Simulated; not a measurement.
# LiMn: one candidate structure, part 3 of 4

Aim: relax LiMn from this start, caesium chloride type (Pm-3m, No. 221), and see where it ends.

DFT PBE, scalar-relativistic, plane waves, PAW. Earlier steps stand in the parts before.

### Step 4. Full relaxation

Contents of input.yaml:

```yaml
crystal:
  lattice:
    - [3.0317381914, 0.0, 0.0]
    - [0.0, 3.0317381914, 0.0]
    - [0.0, 0.0, 3.0317381914]
  atoms:
    - { symbol: Li, position: [0.0, 0.0, 0.0] }
    - { symbol: Mn, position: [0.5, 0.5, 0.5], spin: 3.73 }
basis:
  ecutwfc: 420
kpoints:
  mp_grid: { grid: [18, 18, 18] }
hamiltonian:
  xc: pbe
scf:
  occupations: { method: gaussian, width: 0.1 }
output:
  forces: true
  stress: true
  eigenvalues: true
  populations: true
magnetization:
  spin_polarized: true
relax:
  adjacent_minimum: "off"
  f_tol: 0.01
  max_steps: 80
  cell: { stress_tol: 0.05 }
```

The run is started by

```bash
dft run input.yaml --threads 1 --pin off --max-ram 2560MiB --backend cpu --events-out ev --progress --plain --runs-dir out
```

Standard output:

```text
Warning: RAYON_NUM_THREADS=1 ignored (pool sized by the plan → 1); use --threads N
[... 9 set-up lines as earlier in the session ...]
Crystal: 2 atoms, lattice volume = 27.866 Å³
Basis set: ecut = 420 eV, 515 PW (Γ), exchange–correlation on 48×48×48 points (8 copies of the dense FFT grid, shifted against one another)
Bands: 15, of which v1, the nominal top of the filled ones, is band 9 counted from 1 (8 counted from 0)
[... 2 set-up lines as earlier in the session ...]
Magnetic group: BNS 221.92 (UNI 1594), of the structure as read, at distance tolerance 3.0e-5 Å
k-points: 220 of 5832
[... 6 set-up lines as earlier in the session ...]
Starting moments: Σ|m| = 3.73 μB on 1 of 2 sites
[... 2 set-up lines as earlier in the session ...]
iter 1 solved again at ethr=2.17e-3 eV; its pass at ethr=3.10e-3 eV (dr2=3.91e-1 eV) is discarded
SCF iter   1: F=—  HF=-4102.316912 eV  |F-HF|=—  |Δ(HF+E_count)|=         —  Δρ=2.22e-2 (↑1.44e-2 ↓2.22e-2)  dr2=3.91e-1  dr2_m=1.30e-2  M=3.674 μB ∫|m|=3.754 μB  β_m=0.30  ethr=2.17e-3  ⟨swp⟩=1.0  Hψ=38506  notcnv=0
Mixer restart at iter 1: flushing history
preconditioner: auto → none  [metal: Δε(μ)=0.010 eV  Ē_g=7.407 eV  σ=0.100 eV  W_gap=0.06  n_scr=6 (ndim 8)  ℏωp=19.9 eV  f_vac=0.000  D(μ)=1.89/eV (n_scr^D=18)  sad-step TF]
SCF iter   2: F=—  HF=-4102.175953 eV  |F-HF|=—  |Δ(HF+E_count)|=   1.41e-1  Δρ=1.18e-2 (↑1.18e-2 ↓1.16e-2)  dr2=3.76e-2  dr2_m=2.56e-2  M=3.688 μB ∫|m|=3.794 μB  β_m=0.35  ethr=2.17e-3  ⟨swp⟩=2.4  Hψ=10291  notcnv=0
SCF iter   3: F=—  HF=-4102.272907 eV  |F-HF|=—  |Δ(HF+E_count)|=         —  Δρ=2.22e-2 (↑2.22e-2 ↓9.81e-3)  dr2=3.18e-2  dr2_m=6.13e-2  M=3.788 μB ∫|m|=3.921 μB  β_m=0.35  ethr=2.09e-4  ⟨swp⟩=1.9  Hψ=10216  notcnv=0  defer=10
Mixer restart at iter 3: flushing history
SCF iter   4: F=—  HF=-4102.352550 eV  |F-HF|=—  |Δ(HF+E_count)|=   7.96e-2  Δρ=8.60e-3 (↑8.60e-3 ↓5.84e-3)  dr2=2.85e-3  dr2_m=1.25e-2  M=3.738 μB ∫|m|=3.890 μB  β_m=0.47  ethr=1.77e-4  ⟨swp⟩=2.4  Hψ=11718  notcnv=0  defer=10
SCF iter   5: F=—  HF=-4102.413037 eV  |F-HF|=—  |Δ(HF+E_count)|=   6.05e-2  Δρ=7.65e-3 (↑7.65e-3 ↓2.09e-3)  dr2=2.19e-2  dr2_m=2.30e-3  M=3.698 μB ∫|m|=3.883 μB  β_m=0.47  ethr=1.58e-5  ⟨swp⟩=2.0  Hψ=10702  notcnv=0  defer=117
SCF iter   6: F=—  HF=-4102.429752 eV  |F-HF|=—  |Δ(HF+E_count)|=   1.67e-2  Δρ=2.39e-3 (↑2.39e-3 ↓2.13e-3)  dr2=4.75e-3  dr2_m=2.64e-4  M=3.670 μB ∫|m|=3.867 μB  β_m=0.73  ethr=1.58e-5  ⟨swp⟩=2.0  Hψ=12702  notcnv=0  defer=118
SCF iter   7: F=—  HF=-4102.444060 eV  |F-HF|=—  |Δ(HF+E_count)|=   1.43e-2  Δρ=1.08e-3 (↑6.28e-4 ↓1.08e-3)  dr2=7.42e-5  dr2_m=1.82e-4  M=3.617 μB ∫|m|=3.840 μB  β_m=0.87  ethr=1.58e-5  ⟨swp⟩=2.0  Hψ=11586  notcnv=0  defer=158
SCF iter   8: F=—  HF=-4102.444317 eV  |F-HF|=—  |Δ(HF+E_count)|=   2.57e-4  Δρ=4.32e-4 (↑2.39e-4 ↓4.32e-4)  dr2=1.13e-4  dr2_m=6.83e-6  M=3.610 μB ∫|m|=3.836 μB  β_m=0.93  ethr=4.12e-7  ⟨swp⟩=2.5  Hψ=10341  notcnv=0  defer=166
SCF iter   9: F=—  HF=-4102.444398 eV  |F-HF|=—  |Δ(HF+E_count)|=   8.13e-5  Δρ=3.79e-5 (↑3.59e-5 ↓3.79e-5)  dr2=6.46e-7  dr2_m=1.98e-7  M=3.604 μB ∫|m|=3.831 μB  β_m=0.97  ethr=4.12e-7  ⟨swp⟩=2.0  Hψ=8530  notcnv=0  defer=175
SCF iter  10: F=—  HF=-4102.444394 eV  |F-HF|=—  |Δ(HF+E_count)|=   3.77e-6  Δρ=2.06e-5 (↑2.06e-5 ↓1.32e-5)  dr2=2.46e-8  dr2_m=6.87e-8  M=3.604 μB ∫|m|=3.831 μB  β_m=0.98  ethr=3.59e-9  ⟨swp⟩=2.2  Hψ=9797  notcnv=0  defer=175
SCF iter  11: F=-4102.444394 eV  HF=-4102.444394 eV  |F-HF|=8.31e-9  |Δ(HF+E_count)|=   1.79e-8  Δρ=4.31e-6 (↑2.12e-6 ↓4.31e-6)  dr2=1.03e-8  dr2_m=4.71e-10  M=3.604 μB ∫|m|=3.831 μB  ethr=1.37e-10  ⟨swp⟩=2.9  Hψ=21887  notcnv=0
the search or the solves at the SCF's close seem to have found levels that the self-consistency loop had missed (the run counts 2). By its estimate they hold under 1e-12 electrons; where the run keeps them, the occupations were computed again with them
SCF 1 converged in 11 iterations: F = -4102.444394 eV  dr2 = 1.03e-8
relax step   1: F+E_penalty+E_count = -4102.44439412 eV  Δ(F+E_penalty+E_count) = +0.000e0 eV  max|allowed force component| = 1.031e-28 eV/Å  Δτ_max = 0.0000 Å  P = +2.113 GPa  Ω = 27.866 Å³  (11 SCF iters, dr2 threshold 1.00e-7 eV, accepted)
Crystal: 2 atoms, lattice volume = 28.807 Å³
Basis set: ecut = 420 eV, 587 PW (Γ), exchange–correlation on 48×48×48 points (8 copies of the dense FFT grid, shifted against one another)
[... 1 set-up line as earlier in the session ...]
Starting moments: Σ|m| = 3.73 μB on 1 of 2 sites; this step starts from the density that it was given
[... 1 set-up line as earlier in the session ...]
iter 1 solved again at ethr=2.17e-5 eV; its pass at ethr=3.10e-3 eV (dr2=3.91e-3 eV) is discarded
SCF iter   1: F=—  HF=-4102.456511 eV  |F-HF|=—  |Δ(HF+E_count)|=         —  Δρ=8.00e-3 (↑8.00e-3 ↓4.13e-3)  dr2=3.90e-3  dr2_m=9.61e-3  M=3.686 μB ∫|m|=3.928 μB  β_m=0.65  ethr=2.17e-5  ⟨swp⟩=1.3  Hψ=39161  notcnv=0
preconditioner: auto → none  [metal: Δε(μ)=0.005 eV  Ē_g=7.540 eV  σ=0.100 eV  W_gap=0.03  n_scr=0 (ndim 8)  ℏωp=19.6 eV  f_vac=0.000  D(μ)=2.06/eV (n_scr^D=26)]
SCF iter   2: F=—  HF=-4102.454449 eV  |F-HF|=—  |Δ(HF+E_count)|=   2.06e-3  Δρ=2.42e-3 (↑2.38e-3 ↓2.42e-3)  dr2=4.71e-3  dr2_m=7.10e-5  M=3.672 μB ∫|m|=3.911 μB  β_m=0.42  ethr=2.17e-5  ⟨swp⟩=2.0  Hψ=13173  notcnv=0
SCF iter   3: F=—  HF=-4102.454078 eV  |F-HF|=—  |Δ(HF+E_count)|=   3.72e-4  Δρ=2.54e-3 (↑2.54e-3 ↓1.85e-3)  dr2=1.21e-4  dr2_m=1.26e-3  M=3.690 μB ∫|m|=3.928 μB  β_m=0.53  ethr=2.17e-5  ⟨swp⟩=2.2  Hψ=12344  notcnv=0
SCF iter   4: F=—  HF=-4102.454236 eV  |F-HF|=—  |Δ(HF+E_count)|=   1.58e-4  Δρ=9.87e-4 (↑9.87e-4 ↓9.82e-4)  dr2=4.99e-6  dr2_m=2.55e-4  M=3.697 μB ∫|m|=3.933 μB  β_m=0.76  ethr=6.73e-7  ⟨swp⟩=2.0  Hψ=8997  notcnv=0
SCF iter   5: F=—  HF=-4102.454486 eV  |F-HF|=—  |Δ(HF+E_count)|=   2.50e-4  Δρ=2.85e-4 (↑1.96e-4 ↓2.85e-4)  dr2=3.57e-6  dr2_m=1.52e-5  M=3.706 μB ∫|m|=3.940 μB  β_m=0.86  ethr=2.77e-8  ⟨swp⟩=2.2  Hψ=10767  notcnv=0
SCF iter   6: F=—  HF=-4102.454531 eV  |F-HF|=—  |Δ(HF+E_count)|=   4.55e-5  Δρ=4.60e-5 (↑9.33e-6 ↓4.60e-5)  dr2=5.50e-7  dr2_m=1.70e-7  M=3.710 μB ∫|m|=3.944 μB  β_m=0.93  ethr=1.98e-8  ⟨swp⟩=2.0  Hψ=10699  notcnv=0
SCF iter   7: F=—  HF=-4102.454533 eV  |F-HF|=—  |Δ(HF+E_count)|=   1.97e-6  Δρ=3.91e-6 (↑2.98e-6 ↓3.91e-6)  dr2=9.72e-10  dr2_m=2.51e-9  M=3.711 μB ∫|m|=3.945 μB  β_m=0.97  ethr=3.06e-9  ⟨swp⟩=2.0  Hψ=10321  notcnv=0
SCF iter   8: F=-4102.454533 eV  HF=-4102.454533 eV  |F-HF|=1.46e-9  |Δ(HF+E_count)|=   5.15e-9  Δρ=1.51e-6 (↑9.77e-7 ↓1.51e-6)  dr2=1.84e-9  dr2_m=3.51e-11  M=3.711 μB ∫|m|=3.945 μB  ethr=5.40e-12  ⟨swp⟩=1.2  Hψ=19372  notcnv=0
SCF 2 converged in 8 iterations: F = -4102.454533 eV  dr2 = 1.84e-9
relax step   2: F+E_penalty+E_count = -4102.45453342 eV  Δ(F+E_penalty+E_count) = -1.014e-2 eV  max|allowed force component| = 5.271e-30 eV/Å  Δτ_max = 0.0000 Å  P = +1.338 GPa  Ω = 28.807 Å³  energy of the carried Pulay correction = -1.886e-4 eV  (8 SCF iters, dr2 threshold 2.00e-7 eV, accepted)
Crystal: 2 atoms, lattice volume = 30.591 Å³
Basis set: ecut = 420 eV, 619 PW (Γ), exchange–correlation on 48×48×48 points (8 copies of the dense FFT grid, shifted against one another)
iter 1 solved again at ethr=4.02e-5 eV; its pass at ethr=3.10e-3 eV (dr2=7.24e-3 eV) is discarded
SCF iter   1: F=—  HF=-4102.461044 eV  |F-HF|=—  |Δ(HF+E_count)|=         —  Δρ=9.21e-3 (↑9.21e-3 ↓4.07e-3)  dr2=7.55e-3  dr2_m=1.21e-2  M=3.803 μB ∫|m|=4.064 μB  β_m=0.30  ethr=4.02e-5  ⟨swp⟩=1.4  Hψ=43907  notcnv=0
preconditioner: auto → none  [metal: Δε(μ)=0.012 eV  Ē_g=7.321 eV  σ=0.100 eV  W_gap=0.07  n_scr=0 (ndim 8)  ℏωp=19.0 eV  f_vac=0.000  D(μ)=2.11/eV (n_scr^D=26)]
SCF iter   2: F=—  HF=-4102.456264 eV  |F-HF|=—  |Δ(HF+E_count)|=   4.78e-3  Δρ=3.69e-3 (↑3.69e-3 ↓3.59e-3)  dr2=1.06e-4  dr2_m=3.68e-3  M=3.798 μB ∫|m|=4.057 μB  β_m=0.40  ethr=4.02e-5  ⟨swp⟩=2.5  Hψ=11450  notcnv=0
SCF iter   3: F=—  HF=-4102.456863 eV  |F-HF|=—  |Δ(HF+E_count)|=   5.99e-4  Δρ=2.62e-3 (↑2.62e-3 ↓2.08e-3)  dr2=9.48e-5  dr2_m=1.54e-3  M=3.807 μB ∫|m|=4.062 μB  β_m=0.54  ethr=5.91e-7  ⟨swp⟩=2.1  Hψ=10693  notcnv=0
SCF iter   4: F=—  HF=-4102.457733 eV  |F-HF|=—  |Δ(HF+E_count)|=   8.70e-4  Δρ=4.37e-4 (↑2.27e-4 ↓4.37e-4)  dr2=1.02e-4  dr2_m=1.44e-5  M=3.822 μB ∫|m|=4.070 μB  β_m=0.77  ethr=5.26e-7  ⟨swp⟩=2.0  Hψ=10267  notcnv=0
SCF iter   5: F=—  HF=-4102.458233 eV  |F-HF|=—  |Δ(HF+E_count)|=   5.00e-4  Δρ=1.12e-4 (↑4.81e-5 ↓1.12e-4)  dr2=3.05e-6  dr2_m=1.26e-6  M=3.836 μB ∫|m|=4.080 μB  β_m=0.88  ethr=5.26e-7  ⟨swp⟩=2.3  Hψ=10435  notcnv=0
SCF iter   6: F=—  HF=-4102.458248 eV  |F-HF|=—  |Δ(HF+E_count)|=   1.53e-5  Δρ=2.48e-5 (↑1.82e-5 ↓2.48e-5)  dr2=4.07e-8  dr2_m=1.26e-7  M=3.839 μB ∫|m|=4.082 μB  β_m=0.94  ethr=1.70e-8  ⟨swp⟩=2.2  Hψ=10752  notcnv=0
SCF iter   7: F=—  HF=-4102.458249 eV  |F-HF|=—  |Δ(HF+E_count)|=   4.57e-7  Δρ=5.16e-6 (↑3.81e-6 ↓5.16e-6)  dr2=1.12e-8  dr2_m=3.48e-9  M=3.839 μB ∫|m|=4.082 μB  β_m=0.97  ethr=2.26e-10  ⟨swp⟩=2.6  Hψ=11704  notcnv=0
SCF iter   8: F=-4102.458249 eV  HF=-4102.458249 eV  |F-HF|=1.52e-9  |Δ(HF+E_count)|=   7.03e-8  Δρ=1.62e-6 (↑1.53e-6 ↓1.62e-6)  dr2=2.39e-9  dr2_m=1.50e-10  M=3.839 μB ∫|m|=4.082 μB  ethr=6.20e-11  ⟨swp⟩=2.2  Hψ=24241  notcnv=0
SCF 3 converged in 8 iterations: F = -4102.458249 eV  dr2 = 2.39e-9
relax step   3: F+E_penalty+E_count = -4102.45824901 eV  Δ(F+E_penalty+E_count) = -3.716e-3 eV  max|allowed force component| = 8.390e-30 eV/Å  Δτ_max = 0.0000 Å  P = -0.536 GPa  Ω = 30.591 Å³  energy of the carried Pulay correction = -5.295e-4 eV  (8 SCF iters, dr2 threshold 2.00e-7 eV, accepted)
Crystal: 2 atoms, lattice volume = 30.059 Å³
iter 1 solved again at ethr=3.58e-6 eV; its pass at ethr=3.10e-3 eV (dr2=6.45e-4 eV) is discarded
SCF iter   1: F=—  HF=-4102.459567 eV  |F-HF|=—  |Δ(HF+E_count)|=         —  Δρ=2.64e-3 (↑2.64e-3 ↓1.19e-3)  dr2=5.78e-4  dr2_m=9.98e-4  M=3.810 μB ∫|m|=4.047 μB  β_m=0.65  ethr=3.58e-6  ⟨swp⟩=1.9  Hψ=39984  notcnv=0
preconditioner: auto → none  [metal: Δε(μ)=0.005 eV  Ē_g=7.380 eV  σ=0.100 eV  W_gap=0.03  n_scr=0 (ndim 8)  ℏωp=19.2 eV  f_vac=0.000  D(μ)=2.02/eV (n_scr^D=18)]
SCF iter   2: F=—  HF=-4102.459269 eV  |F-HF|=—  |Δ(HF+E_count)|=   2.99e-4  Δρ=9.07e-4 (↑9.07e-4 ↓8.37e-4)  dr2=6.65e-4  dr2_m=7.21e-6  M=3.814 μB ∫|m|=4.052 μB  β_m=0.40  ethr=3.21e-6  ⟨swp⟩=2.0  Hψ=11730  notcnv=0
SCF iter   3: F=—  HF=-4102.459218 eV  |F-HF|=—  |Δ(HF+E_count)|=   5.09e-5  Δρ=7.23e-4 (↑7.23e-4 ↓5.75e-4)  dr2=6.56e-6  dr2_m=1.15e-4  M=3.809 μB ∫|m|=4.048 μB  β_m=0.54  ethr=3.21e-6  ⟨swp⟩=2.7  Hψ=10344  notcnv=0
SCF iter   4: F=—  HF=-4102.459277 eV  |F-HF|=—  |Δ(HF+E_count)|=   5.95e-5  Δρ=2.48e-4 (↑1.70e-4 ↓2.48e-4)  dr2=3.32e-6  dr2_m=1.18e-5  M=3.806 μB ∫|m|=4.047 μB  β_m=0.77  ethr=3.65e-8  ⟨swp⟩=2.3  Hψ=10077  notcnv=0
SCF iter   5: F=—  HF=-4102.459327 eV  |F-HF|=—  |Δ(HF+E_count)|=   5.01e-5  Δρ=6.20e-5 (↑2.11e-5 ↓6.20e-5)  dr2=7.23e-7  dr2_m=4.45e-7  M=3.802 μB ∫|m|=4.044 μB  β_m=0.86  ethr=1.85e-8  ⟨swp⟩=2.1  Hψ=10746  notcnv=0
SCF iter   6: F=—  HF=-4102.459332 eV  |F-HF|=—  |Δ(HF+E_count)|=   4.60e-6  Δρ=1.07e-5 (↑2.70e-6 ↓1.07e-5)  dr2=2.78e-8  dr2_m=1.13e-8  M=3.801 μB ∫|m|=4.043 μB  β_m=0.93  ethr=4.02e-9  ⟨swp⟩=2.1  Hψ=10529  notcnv=0
SCF iter   7: F=-4102.459332 eV  HF=-4102.459332 eV  |F-HF|=4.78e-8  |Δ(HF+E_count)|=   1.14e-7  Δρ=8.28e-6 (↑5.97e-6 ↓8.28e-6)  dr2=5.85e-8  dr2_m=1.35e-9  M=3.801 μB ∫|m|=4.043 μB  ethr=1.54e-10  ⟨swp⟩=2.2  Hψ=24100  notcnv=0
SCF 4 converged in 7 iterations: F = -4102.459332 eV  dr2 = 5.85e-8
relax step   4: F+E_penalty+E_count = -4102.45933190 eV  Δ(F+E_penalty+E_count) = -1.083e-3 eV  max|allowed force component| = 4.125e-30 eV/Å  Δτ_max = 0.0000 Å  P = -0.043 GPa  Ω = 30.059 Å³  energy of the carried Pulay correction = -4.299e-4 eV  (7 SCF iters, dr2 threshold 2.00e-7 eV, accepted)
[... 1 set-up line as earlier in the session ...]
iter 1 solved again at ethr=3.24e-9 eV; its pass at ethr=3.10e-3 eV (dr2=5.84e-7 eV) is discarded
SCF iter   1: F=—  HF=-4102.459721 eV  |F-HF|=—  |Δ(HF+E_count)|=         —  Δρ=1.11e-4 (↑7.51e-5 ↓1.11e-4)  dr2=5.77e-7  dr2_m=4.14e-7  M=3.801 μB ∫|m|=4.043 μB  β_m=0.65  ethr=3.24e-9  ⟨swp⟩=3.0  Hψ=48771  notcnv=0
preconditioner: auto → none  [metal: Δε(μ)=0.006 eV  Ē_g=7.383 eV  σ=0.100 eV  W_gap=0.04  n_scr=0 (ndim 8)  ℏωp=19.2 eV  f_vac=0.000  D(μ)=2.04/eV (n_scr^D=26)]
SCF iter   2: F=—  HF=-4102.459749 eV  |F-HF|=—  |Δ(HF+E_count)|=   2.77e-5  Δρ=3.99e-5 (↑2.83e-5 ↓3.99e-5)  dr2=6.02e-8  dr2_m=8.30e-8  M=3.801 μB ∫|m|=4.043 μB  β_m=0.65  ethr=3.21e-9  ⟨swp⟩=2.4  Hψ=10393  notcnv=0
SCF iter   3: F=—  HF=-4102.459753 eV  |F-HF|=—  |Δ(HF+E_count)|=   3.97e-6  Δρ=7.47e-6 (↑2.62e-6 ↓7.47e-6)  dr2=1.62e-8  dr2_m=5.15e-9  M=3.801 μB ∫|m|=4.043 μB  β_m=0.82  ethr=3.35e-10  ⟨swp⟩=2.3  Hψ=10574  notcnv=0
SCF iter   4: F=—  HF=-4102.459753 eV  |F-HF|=—  |Δ(HF+E_count)|=   6.55e-8  Δρ=1.15e-5 (↑1.15e-5 ↓3.52e-6)  dr2=1.33e-8  dr2_m=1.47e-8  M=3.801 μB ∫|m|=4.043 μB  β_m=0.76  ethr=8.98e-11  ⟨swp⟩=2.0  Hψ=10663  notcnv=0
SCF iter   5: F=—  HF=-4102.459753 eV  |F-HF|=—  |Δ(HF+E_count)|=   6.67e-9  Δρ=2.05e-6 (↑1.41e-6 ↓2.05e-6)  dr2=2.54e-10  dr2_m=7.28e-10  M=3.801 μB ∫|m|=4.043 μB  β_m=0.88  ethr=7.39e-11  ⟨swp⟩=1.8  Hψ=8199  notcnv=0
SCF iter   6: F=—  HF=-4102.459753 eV  |F-HF|=—  |Δ(HF+E_count)|=   2.46e-7  Δρ=2.55e-7 (↑2.51e-7 ↓2.55e-7)  dr2=1.56e-11  dr2_m=1.19e-11  M=3.801 μB ∫|m|=4.043 μB  β_m=0.89  ethr=1.41e-12  ⟨swp⟩=2.1  Hψ=10733  notcnv=0
SCF iter   7: F=-4102.459753 eV  HF=-4102.459753 eV  |F-HF|=5.46e-12  |Δ(HF+E_count)|=  5.09e-11  Δρ=1.31e-7 (↑6.95e-8 ↓1.31e-7)  dr2=9.41e-12  dr2_m=7.91e-13  M=3.801 μB ∫|m|=4.043 μB  ethr=1.00e-12  ⟨swp⟩=3.1  Hψ=23229  notcnv=0
SCF 5 converged in 7 iterations: F = -4102.459753 eV  dr2 = 9.41e-12
relax step   5: F+E_penalty+E_count = -4102.45975321 eV  Δ(F+E_penalty+E_count) = -4.213e-4 eV  max|allowed force component| = 1.056e-29 eV/Å  Δτ_max = 0.0000 Å  P = -0.039 GPa  Ω = 30.059 Å³  stress off target by 3.93e-2 GPa  SCF on the basis re-selected at this cell (its energy is not comparable with the rows above)  (7 SCF iters)
basis re-selected at this cell: Δ(F+E_penalty+E_count) = -4.213e-4 eV, ΔP = +0.004 GPa vs the last step (what re-selecting the basis moved, of the pressure what is left beyond the Pulay correction that the steps carried, after the strain that the cell walked since its last selection, with what the two solves' SCF thresholds leave and, on support functions, any second-order correction that the steps lacked; it is no measure of the basis error at this ecutwfc). This SCF's stress stands 3.93e-2 GPa from its target on what of the cell is left free (relax.cell.stress_tol is 5.00e-2 GPa) and its largest allowed force component is 1.06e-29 eV/Å (relax.f_tol is 1.00e-2 eV/Å): within both
SCF converged after 7 iterations
Magnetization: 3.8009 μB (10.9005 up, 7.0995 down)
Absolute magnetization: 4.0430 μB (∫|ρ↑−ρ↓|, with the PAW one-centre terms)
Spin contamination: 0.1648 ħ² per cell (⟨S²⟩ above its minimum at these occupations)
Per-site moments (μB) at R_I (Å): [(-0.07056722296616834, 1.1107385798521625), (3.750400142801489, 1.1107385798521625)]
Free energy (F): -4102.459753 eV
Harris-Foulkes:  -4102.459753 eV  (|F-HF|=5.46e-12)
Internal energy: -4102.449567 eV  (E = F + TS)
E sigma→0 (E₀):  -4102.454660 eV
Entropy (-TS):   -0.010186 eV (-5.093 meV/atom)
Fermi energy:    7.917994 eV
--- Per-component energies (eV) ---
  E_band       = -408.547064
  E_kinetic    = 322.340236
  E_local      = -2505.643542  (includes V_loc(G=0)·N_el)
  E_nonlocal   = 216.835353
  E_hartree    = 1016.342235
  E_xc         = -121.611720
  E_vxc        = -155.525294  (∫ρ·V_xc dr)
  E_paw        = -1326.190809  (= ΣΔE_a)
  E_vpaw       = -319.238104  (= ΣTr[D̂ρ^β])
  E_aug_tail   = 0.000009  (compensation charges beyond the density's cutoff)
  E_ewald      = -1704.521328
  E_smearing   = -0.010186  (= −TS)
  E_closure    = 0.000000  (closes the sum)
  Σ components = -4102.459753   (vs F -4102.459753, Δ=0.00e0)
--- Forces (eV/Å), atoms counted from 1 ---
  atom   1  Li     0.00000000    -0.00000000     0.00000000
  atom   2  Mn     0.00000000     0.00000000    -0.00000000
  max |Σ_I F_I| component: 2.10e-29 eV/Å
--- Stress (GPa, compression-positive) ---
       -0.039296       0.000000      -0.000000
        0.000000      -0.039296      -0.000000
       -0.000000      -0.000000      -0.039296
  P = ⅓ Tr σ = -0.0393 GPa (-0.393 kbar)
--- Band table (eV; the first three rows and the last of 440) ---
  k-point 0 ↑: bands = ["-73.0396", "-41.7681", "-41.7681", "-41.7681", "-36.9674", "2.0090", "4.8871", "4.8871", "6.2704", "6.2704", "6.2704", "15.0636", "15.0636", "15.0636", "19.0942"]
  k-point 1 ↑: bands = ["-73.0395", "-41.7691", "-41.7680", "-41.7680", "-36.9672", "2.0514", "4.8930", "4.9009", "6.2533", "6.2533", "6.2718", "14.6633", "15.1311", "15.1311", "19.1144"]
  k-point 2 ↑: bands = ["-73.0393", "-41.7722", "-41.7677", "-41.7677", "-36.9665", "2.1762", "4.9103", "4.9431", "6.2049", "6.2049", "6.2756", "13.7665", "15.3311", "15.3311", "19.1754"]
  k-point 219 ↓: bands = ["-68.9874", "-37.8289", "-37.8289", "-37.8289", "-37.0181", "7.1623", "7.1623", "7.1623", "10.4374", "10.4374", "12.8773", "12.8773", "12.8773", "15.2622", "15.2622"]
--- Relaxed structure (4 steps of the walk, 4 accepted, 1 SCFs on fresh bases) ---
  F+E_penalty+E_count = -4102.45975321 eV   max|allowed force component| = 1.056e-29 eV/Å   (the final SCF, on the basis selected at the relaxed cell)
  cell:  # Å, volume = 30.0588 Å³
    - [3.109261663403387, -4.2691447100583724e-33, 8.987673073807101e-34]
    - [-4.2691447100583724e-33, 3.109261663403387, 3.209883240645393e-35]
    - [8.987673073807101e-34, 3.209883240645393e-35, 3.109261663403387]
  atoms:
    - { symbol: Li, position: [-1.2281616432811392e-33, -2.1175200746314146e-34, 4.235040149153596e-35] }
    - { symbol: Mn, position: [0.5, 0.5, 0.5] }
--- Löwdin populations: 2 sites ---
  site symbol       q [e]    m [muB]
     0     Li      2.9108    -0.1174
     1     Mn     14.7649     4.0075
  spilling = 0.018013 (of n_electrons = 18.000000)
```

Wall time 33 s (1 thread of Intel Xeon 6975P-C (Granite Rapids), shared host); peak memory 0.49 GiB.

Step by step:

| step | energy from step 1 (eV/cell) | largest force component (eV/Å) | pressure (GPa) | volume (Å³) |
| --- | --- | --- | --- | --- |
| 1 | 0.0000 | 0.0000 | 2.11 | 27.87 |
| 2 | -0.0101 | 0.0000 | 1.34 | 28.81 |
| 3 | -0.0139 | 0.0000 | -0.54 | 30.59 |
| 4 | -0.0149 | 0.0000 | -0.04 | 30.06 |
| 5 | -0.0154 | 0.0000 | -0.04 | 30.06 |

Step 1 is the start. Step 5 repeats the geometry before it on a plane-wave basis chosen anew for that cell, so its energy need not be comparable with the rows above.

|  | before | after | change |
| --- | --- | --- | --- |
| a (Å) | 3.032 | 3.109 | +2.6 % |
| b (Å) | 3.032 | 3.109 | +2.6 % |
| c (Å) | 3.032 | 3.109 | +2.6 % |
| volume (Å³/atom) | 13.93 | 15.03 | +7.9 % |
| shortest distance (Å) | 2.626 | 2.693 | +2.6 % |
| space group (0.01 Å) | Pm-3m | Pm-3m | same |

Forces and stress were held to the start's 48 operations: a distortion of lower symmetry was not tested.

Per atom:

```csv
atom,moment in the atom's sphere (μB),Löwdin electrons
Li1,-0.07,2.91
Mn2,3.75,14.77
```

The Löwdin counts miss 0.32 of the 18 electrons, which the atomic orbitals do not span, so they are no charges.

[end of part 3 of 4]
